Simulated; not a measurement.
# Mg3AgC6N6: a trial structure relaxed

The task: take a trial cell of Mg3AgC6N6 to zero force and stress.

Method: DFT PBE, scalar-relativistic, plane waves, PAW.

**1. The starting structure**

It takes space group Fm-3m (No. 225, cubic). Conventional cell: a = 10.534 Å, b = 10.534 Å, c = 10.534 Å, α = 90.00°, β = 90.00°, γ = 90.00°. Mg (site symmetry m-3m) has 6 N at 2.07 Å in its first shell of neighbours. Mg (site symmetry -43m) is surrounded by 12 N at 3.77 Å and 12 C at 3.77 Å. Ag (site symmetry m-3m) has 6 C at 2.02 Å in its first shell of neighbours. Around C (site symmetry 4mm) lie 1 N at 1.17 Å and 1 Ag at 2.02 Å. N (site symmetry 4mm) has 1 C at 1.17 Å in its first shell of neighbours.

As a file:

```
Mg Ag C N
1.0
     0.00000    5.26700    5.26700
     5.26700    0.00000    5.26700
     5.26700    5.26700    0.00000
Mg Ag C N
3 1 6 6
Cartesian
  5.2670 5.2670 5.2670
  2.6335 2.6335 2.6335
  7.9005 7.9005 7.9005
  0.0000 0.0000 0.0000
  2.0220 5.2670 5.2670
  5.2670 2.0220 5.2670
  5.2670 5.2670 2.0220
  8.5120 5.2670 5.2670
  5.2670 8.5120 5.2670
  5.2670 5.2670 8.5120
  3.1920 5.2670 5.2670
  5.2670 3.1920 5.2670
  5.2670 5.2670 3.1920
  7.3420 5.2670 5.2670
  5.2670 7.3420 5.2670
  5.2670 5.2670 7.3420
```

The cell is invented: cyanide-bridged rock-salt net of two metals, 2 guest cations a cell (Fm-3m, No. 225). Lengths come from tabulated atomic sizes and are only a guess.

**2. The guess as it stands, on a coarse mesh**

Contents of input.yaml:

```yaml
crystal:
  lattice:
    - [0.0, 5.267, 5.267]
    - [5.267, 0.0, 5.267]
    - [5.267, 5.267, 0.0]
  atoms:
    - { symbol: Mg, position: [0.5, 0.5, 0.5] }
    - { symbol: Mg, position: [0.25, 0.25, 0.25] }
    - { symbol: Mg, position: [0.75, 0.75, 0.75] }
    - { symbol: Ag, position: [0.0, 0.0, 0.0] }
    - { symbol: C, position: [0.80805012, 0.19194988, 0.19194988] }
    - { symbol: C, position: [0.19194988, 0.80805012, 0.19194988] }
    - { symbol: C, position: [0.19194988, 0.19194988, 0.80805012] }
    - { symbol: C, position: [0.19194988, 0.80805012, 0.80805012] }
    - { symbol: C, position: [0.80805012, 0.19194988, 0.80805012] }
    - { symbol: C, position: [0.80805012, 0.80805012, 0.19194988] }
    - { symbol: "N", position: [0.6969812, 0.3030188, 0.3030188] }
    - { symbol: "N", position: [0.3030188, 0.6969812, 0.3030188] }
    - { symbol: "N", position: [0.3030188, 0.3030188, 0.6969812] }
    - { symbol: "N", position: [0.3030188, 0.6969812, 0.6969812] }
    - { symbol: "N", position: [0.6969812, 0.3030188, 0.6969812] }
    - { symbol: "N", position: [0.6969812, 0.6969812, 0.3030188] }
basis:
  ecutwfc: 420
kpoints:
  mp_grid: { grid: [4, 4, 4] }
hamiltonian:
  xc: pbe
scf:
  occupations: { method: gaussian, width: 0.1 }
  lower_state_search: "off"
output:
  forces: true
  stress: true
  eigenvalues: true
```

Started as:

```sh
dft run input.yaml --threads 1 --pin off --max-ram 2560MiB --backend cpu --events-out ev --progress --plain --runs-dir out
```

The program printed (excerpt; [...] marks lines left out):

```text
Warning: RAYON_NUM_THREADS=1 ignored (pool sized by the plan → 1); use --threads N
[...]
Pseudopotentials: kind: paw
Pseudopotential: Mg, paw, valence charge 10, recommended cutoff 420 eV (normal), Mg.paw
Pseudopotential: Ag, paw, valence charge 19, recommended cutoff 420 eV (normal), Ag.paw
Pseudopotential: C, paw, valence charge 4, recommended cutoff 420 eV (normal), C.paw
Pseudopotential: N, paw, valence charge 5, recommended cutoff 420 eV (normal), N.paw
Functional definition: PBE
[...]
Crystal: 16 atoms, lattice volume = 292.227 Å³
Basis set: ecut = 420 eV, 5769 PW (Γ), exchange–correlation on 100×100×100 points (8 copies of the dense FFT grid, shifted against one another)
[...]
Entropy (-TS):   -0.139726 eV (-8.733 meV/atom)
Fermi energy:    3.321925 eV
[...]
--- Forces (eV/Å), atoms counted from 1 ---
  atom   1  Mg     0.00000000    -0.00000000    -0.00000000
  atom   2  Mg     0.00000000    -0.00000000    -0.00000000
  atom   3  Mg     0.00000000    -0.00000000     0.00000000
  atom   4  Ag    -0.00000000     0.00000000    -0.00000000
  atom   5  C      2.85388889     0.00000000    -0.00000000
  atom   6  C     -0.00000000     2.85388889    -0.00000000
  atom   7  C     -0.00000000    -0.00000000     2.85388889
  atom   8  C     -2.85388889     0.00000000    -0.00000000
[...]
--- Stress (GPa, compression-positive) ---
        7.489822       0.000000       0.000000
       -0.000000       7.489822      -0.000000
        0.000000      -0.000000       7.489822
  P = ⅓ Tr σ = 7.4898 GPa (74.898 kbar)
--- Band table (eV; the first three rows and the last of 8) ---
[...]
```

Wall time 4.4 s (1 thread of AMD EPYC 9R45 (Zen 5), shared host); peak memory 0.63 GiB.

Read-out: pressure 7.5 GPa, largest force 2.85 eV/Å, gap on this mesh none (metal). A cheap, loose relaxation comes first.

**3. Spin check on a coarse mesh**

Edit input.yaml of step 2 so:

```diff
@@ -9,3 +9,3 @@
     - { symbol: Mg, position: [0.75, 0.75, 0.75] }
-    - { symbol: Ag, position: [0.0, 0.0, 0.0] }
+    - { symbol: Ag, position: [0.0, 0.0, 0.0], spin: 1.0 }
     - { symbol: C, position: [0.80805012, 0.19194988, 0.19194988] }
@@ -35 +35,4 @@
   eigenvalues: true
+  populations: true
+magnetization:
+  spin_polarized: true
```

Started as:

```sh
dft run input.yaml --threads 1 --pin off --max-ram 2560MiB --backend cpu --events-out ev --progress --plain --runs-dir out
```

The program printed:

```text
[... 54 lines left out ...]
SCF 1 converged in 18 iterations: F = -17160.475309 eV  dr2 = 5.97e-9
SCF converged after 18 iterations
an eigenvalue changed by more than its tolerance at an iteration that met the thresholds in force, so the SCF went on 1 time: the last check found none over its tolerance
Magnetization: 2.9815 μB (52.9908 up, 50.0092 down)
Absolute magnetization: 3.2622 μB (∫|ρ↑−ρ↓|, with the PAW one-centre terms)
Spin contamination: 0.0091 ħ² per cell (⟨S²⟩ above its minimum at these occupations)
Per-site moments (μB) at R_I (Å): [(0.0037143851518467333, 0.8559374838299999), (0.3349057088189865, 1.5534646378354466), (0.3349057088189864, 1.5534646378354466), (0.7178563359791167, 0.834075014817), (0.06955173079405658, 0.4826250013529999), (0.06955173079405656, 0.4826250013529999), (0.06955173079405653, 0.4826250013529999), (0.06955173079405667, 0.48262500135300046), (0.06955173079405673, 0.48262500135300046), (0.06955173079405663, 0.48262500135300046), (0.007625191109627854, 0.4826250013529999), (0.007625191109627875, 0.4826250013529999), (0.007625191109627893, 0.4826250013529999), (0.0076251911096278545, 0.48262500135300046), (0.007625191109627816, 0.48262500135300046), (0.0076251911096278675, 0.48262500135300046)]
Free energy (F): -17160.475309 eV
Harris-Foulkes:  -17160.475309 eV  (|F-HF|=4.20e-9)
Internal energy: -17160.448297 eV  (E = F + TS)
E sigma→0 (E₀):  -17160.461803 eV
Entropy (-TS):   -0.027012 eV (-1.688 meV/atom)
Fermi energy:    3.389478 eV
--- Per-component energies (eV) ---
  E_band       = -1968.271009
  E_kinetic    = 2041.388265
  E_local      = -13333.544237  (includes V_loc(G=0)·N_el)
  E_nonlocal   = 823.602697
  E_hartree    = 5141.448211
  E_xc         = -902.515204
  E_vxc        = -1136.738868  (∫ρ·V_xc dr)
  E_paw        = -6135.586676  (= ΣΔE_a)
  E_vpaw       = -645.877177  (= ΣTr[D̂ρ^β])
  E_aug_tail   = 0.000955  (compensation charges beyond the density's cutoff)
  E_ewald      = -4795.242308
  E_smearing   = -0.027012  (= −TS)
  E_closure    = 0.000000  (closes the sum)
  Σ components = -17160.475309   (vs F -17160.475309, Δ=0.00e0)
--- Forces (eV/Å), atoms counted from 1 ---
  atom   1  Mg     0.00000000    -0.00000000     0.00000000
  atom   2  Mg     0.00000000    -0.00000000     0.00000000
  atom   3  Mg     0.00000000     0.00000000    -0.00000000
  atom   4  Ag     0.00000000     0.00000000    -0.00000000
  atom   5  C      3.01037913     0.00000000     0.00000000
  atom   6  C     -0.00000000     3.01037913    -0.00000000
  atom   7  C     -0.00000000    -0.00000000     3.01037913
  atom   8  C     -3.01037913    -0.00000000     0.00000000
  atom   9  C      0.00000000    -3.01037913     0.00000000
  atom  10  C      0.00000000    -0.00000000    -3.01037913
  atom  11  N     -0.96335721    -0.00000000    -0.00000000
  atom  12  N      0.00000000    -0.96335721     0.00000000
  atom  13  N      0.00000000     0.00000000    -0.96335721
  atom  14  N      0.96335721     0.00000000     0.00000000
  atom  15  N     -0.00000000     0.96335721     0.00000000
  atom  16  N     -0.00000000    -0.00000000     0.96335721
  max |Σ_I F_I| component: 1.55e-15 eV/Å
--- Stress (GPa, compression-positive) ---
        7.969308      -0.000000      -0.000000
       -0.000000       7.969308      -0.000000
       -0.000000      -0.000000       7.969308
  P = ⅓ Tr σ = 7.9693 GPa (79.693 kbar)
--- Band table (eV; the first three rows and the last of 16) ---
  k-point 0 ↑: bands = ["-91.8151", "-73.2175", "-73.2175", "-70.9158", "-55.2496", "-55.2496", "-55.2496", "-39.9839", "-39.9839", "-39.9839", "-39.9839", "-39.9839", "-39.9839", "-37.6769", "-37.6769", "-37.6769", "-15.4382", "-15.2131", "-15.2131", "-15.2131", "-15.1379", "-15.1379", "-7.0287", "-6.7045", "-6.7045", "-4.6592", "-4.6592", "-4.6592", "-4.3619", "-4.2869", "-4.2869", "-4.2869", "-2.5067", "-2.5067", "-1.9746", "-1.9746", "-1.9746", "-1.6767", "-1.6767", "-1.6767", "-1.2661", "-1.2661", "-1.2661", "-1.2389", "-1.2389", "-1.2389", "-0.7099", "-0.7099", "-0.7099", "2.1054", "2.7417", "3.2289", "3.2289", "5.4743", "5.4743", "5.4743", "6.2609", "6.2609", "6.2609", "7.0425", "7.0425", "7.0425", "7.1786", "7.1786", "7.1786", "7.8023", "7.8023", "7.8023"]
  k-point 1 ↑: bands = ["-91.8151", "-73.2175", "-73.2175", "-70.9158", "-55.2496", "-55.2496", "-55.2496", "-39.9839", "-39.9839", "-39.9839", "-39.9839", "-39.9839", "-39.9839", "-37.6769", "-37.6769", "-37.6769", "-15.4093", "-15.2446", "-15.2052", "-15.2052", "-15.1462", "-15.1462", "-6.9134", "-6.7196", "-6.7196", "-5.2484", "-4.4943", "-4.4943", "-4.2850", "-4.2676", "-4.2676", "-3.7237", "-2.9764", "-2.9764", "-2.3874", "-1.9197", "-1.9197", "-1.5925", "-1.5925", "-1.4972", "-1.2515", "-1.2147", "-1.2147", "-1.1683", "-1.1283", "-1.1283", "-0.7953", "-0.6915", "-0.6915", "2.3675", "2.8489", "3.1972", "3.1972", "5.5762", "5.6537", "5.6537", "6.0589", "6.3405", "6.3405", "6.7982", "6.8655", "6.8655", "7.2368", "7.2368", "7.2865", "7.3545", "7.4061", "7.4061"]
  k-point 2 ↑: bands = ["-91.8151", "-73.2175", "-73.2175", "-70.9158", "-55.2495", "-55.2495", "-55.2495", "-39.9839", "-39.9839", "-39.9839", "-39.9839", "-39.9839", "-39.9839", "-37.6769", "-37.6769", "-37.6769", "-15.3586", "-15.2978", "-15.1939", "-15.1939", "-15.1580", "-15.1580", "-6.7601", "-6.7340", "-6.7340", "-5.6102", "-4.2821", "-4.2566", "-4.2566", "-4.2386", "-4.2386", "-3.4002", "-3.4002", "-3.0300", "-3.0051", "-1.9649", "-1.9649", "-1.5325", "-1.5325", "-1.4591", "-1.2093", "-1.1911", "-1.1911", "-1.0147", "-1.0147", "-0.9961", "-0.9821", "-0.6519", "-0.6519", "2.8100", "2.8139", "3.1651", "3.1651", "5.7245", "5.7966", "6.0868", "6.0868", "6.0918", "6.0918", "6.6590", "6.7271", "6.8037", "6.8037", "7.1149", "7.1149", "7.4076", "7.4076", "7.6097"]
  k-point 7 ↓: bands = ["-91.0806", "-73.1529", "-73.1529", "-70.9125", "-54.5292", "-54.5292", "-54.5292", "-39.9163", "-39.9163", "-39.9163", "-39.9163", "-39.9163", "-39.9163", "-37.6730", "-37.6730", "-37.6730", "-15.2576", "-15.1704", "-15.1235", "-15.1235", "-15.0725", "-15.0554", "-6.3902", "-6.2212", "-6.0450", "-4.9848", "-4.2978", "-4.2978", "-3.9744", "-3.9744", "-3.9403", "-3.5147", "-3.2252", "-2.4967", "-2.4967", "-2.1120", "-1.8407", "-1.5828", "-1.5828", "-1.4763", "-1.1716", "-1.0160", "-1.0160", "-0.8854", "-0.8854", "-0.7626", "-0.6523", "-0.4525", "-0.4525", "3.4873", "3.4873", "3.8811", "3.9971", "6.1288", "6.1288", "6.2745", "6.3340", "6.5880", "6.5880", "6.6540", "7.0494", "7.0556", "7.0556", "7.1583", "7.3811", "7.7221", "7.7221", "7.9576"]
--- Löwdin populations: 16 sites ---
  site symbol       q [e]    m [muB]
     0     Mg      8.4806     0.0143
     1     Mg      9.4876     0.4726
     2     Mg      9.4876     0.4726
     3     Ag     17.6706     0.5469
     4      C      4.1741     0.2507
     5      C      4.1741     0.2507
     6      C      4.1741     0.2507
     7      C      4.1741     0.2507
     8      C      4.1741     0.2507
     9      C      4.1741     0.2507
    10      N      5.3455    -0.0210
    11      N      5.3455    -0.0210
    12      N      5.3455    -0.0210
    13      N      5.3455    -0.0210
    14      N      5.3455    -0.0210
    15      N      5.3455    -0.0210
  spilling = 0.007338 (of n_electrons = 103.000000)
```

Run time: 13 s. Hardware: 1 thread of AMD EPYC 9R45 (Zen 5), shared host; peak memory 0.81 GiB.

Per atom:

| atom | moment in the atom's sphere (μB) | Löwdin electrons |
| --- | --- | --- |
| Mg1 | 0.00 | 8.48 |
| Mg2 | 0.33 | 9.49 |
| Mg3 | 0.33 | 9.49 |
| Ag4 | 0.72 | 17.67 |
| C5 | 0.07 | 4.17 |
| C6 | 0.07 | 4.17 |
| C7 | 0.07 | 4.17 |
| C8 | 0.07 | 4.17 |
| C9 | 0.07 | 4.17 |
| C10 | 0.07 | 4.17 |
| N11 | 0.01 | 5.35 |
| N12 | 0.01 | 5.35 |
| N13 | 0.01 | 5.35 |
| N14 | 0.01 | 5.35 |
| N15 | 0.01 | 5.35 |
| N16 | 0.01 | 5.35 |

The Löwdin counts miss 0.76 of the 103 electrons, which the atomic orbitals do not span, so they are no charges.

The same cell is solved with trial moments on Ag. The largest site moment that stays is 0.72 μB and the cell's total 2.98 μB. The workflow keeps spin only above 0.25 μB on a site, so spin is kept from here on.

[end of part 1 of 3]
